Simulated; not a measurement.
# Y2AsN: how the settings move a single-point run

Question: which choices in the input matter for Y2AsN? The cell is built on a prototype (ordering on rocksalt) and needn't be the phase found in nature.

Program: an electronic-structure code. Level of theory: reference: DFT, HSE06, plane waves, PAW. These are calculated values, not measurements.

3 further runs of the same task are left out: 1 for a known fault of the program, 2 that didn't finish.

**1. The starting structure**

It takes space group P4/mmm (No. 123, tetragonal). Conventional cell: a = 3.835 Å, b = 3.835 Å, c = 5.448 Å, α = 90.00°, β = 90.00°, γ = 90.00°. N (site symmetry 4/mmm) has 6 Y at 2.71 to 2.72 Å as nearest neighbours. Y (site symmetry 4/mmm) has 4 As at 2.71 Å and 2 N at 2.72 Å as nearest neighbours. Around As (site symmetry 4/mmm) lie 6 Y at 2.71 to 2.72 Å. Y (site symmetry 4/mmm) is surrounded by 4 N at 2.71 Å and 2 As at 2.72 Å.

Coordinates:

```cif
data_structure
_symmetry_space_group_name_H-M 'P 1'
_symmetry_Int_Tables_number 1
_cell_length_a 3.8347
_cell_length_b 3.8347
_cell_length_c 5.4481
_cell_angle_alpha 90.000
_cell_angle_beta 90.000
_cell_angle_gamma 90.000
_cell_volume 80.11
loop_
_atom_site_label
_atom_site_type_symbol
_atom_site_fract_x
_atom_site_fract_y
_atom_site_fract_z
_atom_site_occupancy
N1 N 0.00000 0.00000 0.00000 1
Y1 Y 0.00000 0.00000 0.50000 1
As1 As 0.50000 0.50000 0.50000 1
Y2 Y 0.50000 0.50000 0.00000 1
```

**2. Baseline**

Contents of input.yaml:

```yaml
crystal:
  lattice:
    - [3.834682858, 0.0, 0.0]
    - [0.0, 3.834682858, 0.0]
    - [0.0, 0.0, 5.4480788506]
  atoms:
    - { symbol: "N", position: [0.0, 0.0, 0.0] }
    - { symbol: "Y", position: [0.0, 0.0, 0.5] }
    - { symbol: As, position: [0.5, 0.5, 0.5] }
    - { symbol: "Y", position: [0.5, 0.5, 0.0] }
kpoints:
  mp_grid: { grid: [4, 4, 2] }
hamiltonian:
  xc: hse06
scf:
  occupations: { method: fermi_dirac, width: 0.02 }
  n_extra_bands: 5
output:
  forces: true
  stress: true
  eigenvalues: true
```

On the command line:

```bash
$ dft run input.yaml --threads 4 --pin off --max-ram 3686MiB --backend cpu --events-out ev --progress --plain --runs-dir out
```

Log, cut to the lines that bear on the results:

```text
Warning: output.stress: scf.convergence.dr2_threshold = 1e-7 eV (the SCF's general default) is looser than the 4e-10 eV advised for a printed stress (1e-10 eV for each atom of the cell: 4). What an SCF threshold leaves in a stress goes as its square root, and in the free energy as the [...]
Warning: output.stress: scf.exx.energy_threshold = 1e-6 eV is looser than the 4e-8 eV advised for a stress under a hybrid functional (1e-8 eV for each atom of the cell: 4). Every SCF of the exchange loop can meet its threshold on dr2 while the loop round them stops early: no threshold on [...]
Warning: RAYON_NUM_THREADS=4 ignored (pool sized by the plan → 4); use --threads N
scf.n_extra_bands = 5 over 21 filled bands (N_el = 42.0): the run solves 26 bands
[...]
Pseudopotentials: kind: paw
Pseudopotential: N, paw, valence charge 5, recommended cutoff 420 eV (normal), N.paw
Pseudopotential: Y, paw, valence charge 11, recommended cutoff 420 eV (normal), Y.paw
Pseudopotential: As, paw, valence charge 15, recommended cutoff 420 eV (normal), As.paw
Functional definition: HSE06
[...]
Crystal: 4 atoms, lattice volume = 80.113 Å³
Basis set: ecut = 420 eV, 1539 PW (Γ), exchange–correlation on 54×54×80 points (8 copies of the dense FFT grid, shifted against one another)
Bands: 26, of which v1, the nominal top of the filled ones, is band 21 counted from 1 (20 counted from 0)
Symmetry: 16 space group operations
Space group: P4/mmm (ITA 123), of the structure as read, at distance tolerance 4.3e-5 Å
k-points: 12 of 32
[...]
SCF iter   1: F=—  HF=-12942.075494 eV  |F-HF|=—  |Δ(HF+E_count)|=         —  Δρ=5.68e-3  dr2=3.11e-2  ethr=1.77e-3  ⟨swp⟩=5.1  Hψ=1253  notcnv=0
[...]
Frozen-core exchange: fock
[...]
SCF 2 stopped early in 10 iterations: F = -12948.252406 eV  dr2 = 7.27e-6
hybrid outer 1: dexx = +2.824e-2 eV, tail = 6.24e-5 eV
[...]
Frozen-core exchange: fock
[...]
SCF iter   5: F=-12948.252662 eV  HF=-12948.252662 eV  |F-HF|=7.69e-9  |Δ(HF+E_count)|=   2.53e-8  Δρ=2.85e-6  dr2=8.25e-9  ethr=2.35e-10  ⟨swp⟩=3.8  Hψ=645  notcnv=0  defer=3
[...]
hybrid outer 2: dexx = +1.201e-6 eV, tail = 3.50e-8 eV, Δε = 3.39e-3 eV (about 1.11e-4 eV left of the loop's levels)
hybrid SCF converged: 2 outer / 15 inner (+6 warm-up), last move |dexx| = 1.20e-6 eV, tail = 3.50e-8 eV
Stability not checked: this state was not tested for a lower state beside it, because the functional holds exact exchange (a hybrid, or Hartree-Fock), whose exchange loop this test does not read (fock_operator; see scf.lower_state_search)
Free energy (F): -12948.252662 eV
Frozen-core exchange: fock
[...]
E sigma→0 (E₀):  -12948.251763 eV
Entropy (-TS):   -0.001797 eV (-0.449 meV/atom)
Fermi energy:    10.695151 eV
[...]
--- Forces (eV/Å), atoms counted from 1 ---
  atom   1  N     -0.00000000     0.00000000     0.00000000
  atom   2  Y     -0.00000000    -0.00000000     0.00000000
  atom   3  As    -0.00000000    -0.00000000     0.00000000
  atom   4  Y      0.00000000     0.00000000     0.00000000
[...]
--- Stress (GPa, compression-positive) ---
       -1.339368       0.000000       0.000000
        0.000000      -1.339368       0.000000
        0.000000       0.000000       0.984479
  P = ⅓ Tr σ = -0.5648 GPa (-5.648 kbar)
--- Band table (eV; the first three rows and the last of 12) ---
  k-point 0: bands = ["-34.6261", "-34.3476", "-27.3596", "-27.3410", "-27.3405", "-27.3263", "-27.3263", "-13.5553", "-13.1761", "-13.1761", "-13.0379", "-13.0379", "-12.9118", "-3.1863", "-1.7424", "7.6750", "9.7171", "9.7171", "10.4445", "10.5995", "10.8718", "10.8718", "13.1882", [...]
[...]
```

It took 20 s on 4 threads of Arm Neoverse N1, shared host; peak memory 1.1 GiB.

**3. Variant: q_mesh [1, 1, 1]**

Changes to input.yaml since step 2:

```diff
@@ -17,2 +17,3 @@
   n_extra_bands: 5
+  exx: { q_mesh: [1, 1, 1] }
 output:
```

On the command line:

```bash
$ dft run input.yaml --threads 4 --pin off --max-ram 3686MiB --backend cpu --events-out ev --progress --plain --runs-dir out
```

Log, cut to the lines that bear on the results:

```text
Warning: scf.exx.q_mesh [1, 1, 1] is not taken up, since a mesh coarser than the k-mesh can give wrong forces and states. The exchange is summed over the k-mesh [4, 4, 2], as with the key left out
Warning: output.stress: scf.convergence.dr2_threshold = 1e-7 eV (the SCF's general default) is looser than the 4e-10 eV advised for a printed stress (1e-10 eV for each atom of the cell: 4). What an SCF threshold leaves in a stress goes as its square root, and in the free energy as the [...]
Warning: output.stress: scf.exx.energy_threshold = 1e-6 eV is looser than the 4e-8 eV advised for a stress under a hybrid functional (1e-8 eV for each atom of the cell: 4). Every SCF of the exchange loop can meet its threshold on dr2 while the loop round them stops early: no threshold on [...]
Warning: RAYON_NUM_THREADS=4 ignored (pool sized by the plan → 4); use --threads N
scf.n_extra_bands = 5 over 21 filled bands (N_el = 42.0): the run solves 26 bands
[...]
[... 5 set-up lines as earlier in the session ...]
[...]
hybrid outer 1: dexx = +2.824e-2 eV, tail = 6.24e-5 eV
[...]
Frozen-core exchange: fock
[...]
SCF iter   5: F=-12948.252662 eV  HF=-12948.252662 eV  |F-HF|=7.69e-9  |Δ(HF+E_count)|=   2.53e-8  Δρ=2.85e-6  dr2=8.25e-9  ethr=2.35e-10  ⟨swp⟩=3.8  Hψ=645  notcnv=0  defer=3
[...]
hybrid outer 2: dexx = +1.201e-6 eV, tail = 3.50e-8 eV, Δε = 3.39e-3 eV (about 1.11e-4 eV left of the loop's levels)
hybrid SCF converged: 2 outer / 15 inner (+6 warm-up), last move |dexx| = 1.20e-6 eV, tail = 3.50e-8 eV
Stability not checked: this state was not tested for a lower state beside it, because the functional holds exact exchange (a hybrid, or Hartree-Fock), whose exchange loop this test does not read (fock_operator; see scf.lower_state_search)
Free energy (F): -12948.252662 eV
Frozen-core exchange: fock
[...]
E sigma→0 (E₀):  -12948.251763 eV
Entropy (-TS):   -0.001797 eV (-0.449 meV/atom)
Fermi energy:    10.695151 eV
[...]
--- Forces (eV/Å), atoms counted from 1 ---
  atom   1  N     -0.00000000     0.00000000     0.00000000
  atom   2  Y     -0.00000000    -0.00000000     0.00000000
  atom   3  As    -0.00000000    -0.00000000     0.00000000
  atom   4  Y      0.00000000     0.00000000     0.00000000
[...]
--- Stress (GPa, compression-positive) ---
       -1.339368       0.000000       0.000000
        0.000000      -1.339368       0.000000
        0.000000       0.000000       0.984479
  P = ⅓ Tr σ = -0.5648 GPa (-5.648 kbar)
--- Band table (eV; the first three rows and the last of 12) ---
[... band rows left out ...]
[...]
```

It took 20 s on 4 threads of Arm Neoverse N1, shared host; peak memory 1.1 GiB.

The log says that the typed q mesh is not taken up, so this run repeats the reference.

**4. Variant: exchange pbe, correlation pbe, coeff 0.1, omega 0.3**

Changes to input.yaml since step 2:

```diff
@@ -13,3 +13,3 @@
 hamiltonian:
-  xc: hse06
+  xc: { exchange: pbe, correlation: pbe, exx: { coeff: 0.1, omega: 0.3 } }
 scf:
```

On the command line:

```bash
$ dft run input.yaml --threads 4 --pin off --max-ram 3686MiB --backend cpu --events-out ev --progress --plain --runs-dir out
```

Log, cut to the lines that bear on the results:

```text
Warning: output.stress: scf.convergence.dr2_threshold = 1e-7 eV (the SCF's general default) is looser than the 4e-10 eV advised for a printed stress (1e-10 eV for each atom of the cell: 4). What an SCF threshold leaves in a stress goes as its square root, and in the free energy as the [...]
Warning: output.stress: scf.exx.energy_threshold = 1e-6 eV is looser than the 4e-8 eV advised for a stress under a hybrid functional (1e-8 eV for each atom of the cell: 4). Every SCF of the exchange loop can meet its threshold on dr2 while the loop round them stops early: no threshold on [...]
Warning: RAYON_NUM_THREADS=4 ignored (pool sized by the plan → 4); use --threads N
scf.n_extra_bands = 5 over 21 filled bands (N_el = 42.0): the run solves 26 bands
[...]
[... 4 set-up lines as earlier in the session ...]
Functional definition: unnamed
[...]
Crystal: 4 atoms, lattice volume = 80.113 Å³
[...]
Frozen-core exchange: fock
[...]
SCF iter   2: F=-12944.485102 eV  HF=-12944.485102 eV  |F-HF|=5.33e-9  |Δ(HF+E_count)|=   6.15e-8  Δρ=4.99e-6  dr2=9.10e-9  ethr=7.32e-10  ⟨swp⟩=3.0  Hψ=666  notcnv=0
[...]
hybrid outer 2: dexx = +4.695e-9 eV, tail = 2.15e-8 eV, Δε = 6.89e-4 eV (about 1.28e-4 eV left of the loop's levels)
hybrid SCF converged: 2 outer / 10 inner (+6 warm-up), last move |dexx| = 4.69e-9 eV, tail = 2.15e-8 eV
Stability not checked: this state was not tested for a lower state beside it, because the functional holds exact exchange (a hybrid, or Hartree-Fock), whose exchange loop this test does not read (fock_operator; see scf.lower_state_search)
Free energy (F): -12944.485102 eV
Frozen-core exchange: fock
[...]
E sigma→0 (E₀):  -12944.485066 eV
Entropy (-TS):   -0.000073 eV (-0.018 meV/atom)
Fermi energy:    10.696519 eV
[...]
--- Forces (eV/Å), atoms counted from 1 ---
  atom   1  N      0.00000000     0.00000000     0.00000000
  atom   2  Y      0.00000000    -0.00000000     0.00000000
  atom   3  As     0.00000000     0.00000000     0.00000000
  atom   4  Y      0.00000000     0.00000000     0.00000000
[...]
--- Stress (GPa, compression-positive) ---
       -0.664576       0.000000       0.000000
        0.000000      -0.664576       0.000000
        0.000000       0.000000       1.170981
  P = ⅓ Tr σ = -0.0527 GPa (-0.527 kbar)
--- Band table (eV; the first three rows and the last of 12) ---
[... band rows left out ...]
[...]
```

It took 19 s on 4 threads of Arm Neoverse N1, shared host; peak memory 1.1 GiB.

Total energies don't compare across a change of functional; the pressure goes from -0.6 to -0.1 GPa. At this fixed cell a higher pressure means that this functional prefers a larger volume than the reference.

**5. All runs together**

```csv
run,ending,energy change,pressure (GPa),gap (eV),force (eV/Å),cycles,time
reference,converged,-,-0.6,0.00,0.00,21,20 s
"1: q_mesh [1, 1, 1]",converged,-,-0.6,0.00,0.00,21,20 s
"2: exchange pbe, correlation pbe, coeff 0.1, omega 0.3",converged,not comparable,-0.1,0.00,0.00,16,19 s
```

Residual by cycle in the longest SCF loop of each run; runs are numbered as in the table. The quantity is the density residual dr2, in eV.

```csv
cycle,reference,run 1,run 2
1,0.127,0.127,0.0166
2,0.197,0.197,0.0256
3,0.0126,0.0126,0.00222
4,0.0047,0.0047,3.6e-4
5,0.00527,0.00527,4.4e-5
6,0.00554,0.00554,5.7e-6
7,2.1e-4,2.1e-4,2.5e-5
8,1.5e-4,1.5e-4,1.9e-7
9,1.0e-4,1.0e-4,-
10,7.3e-6,7.3e-6,-
```

The totals of these runs aren't set against each other here.
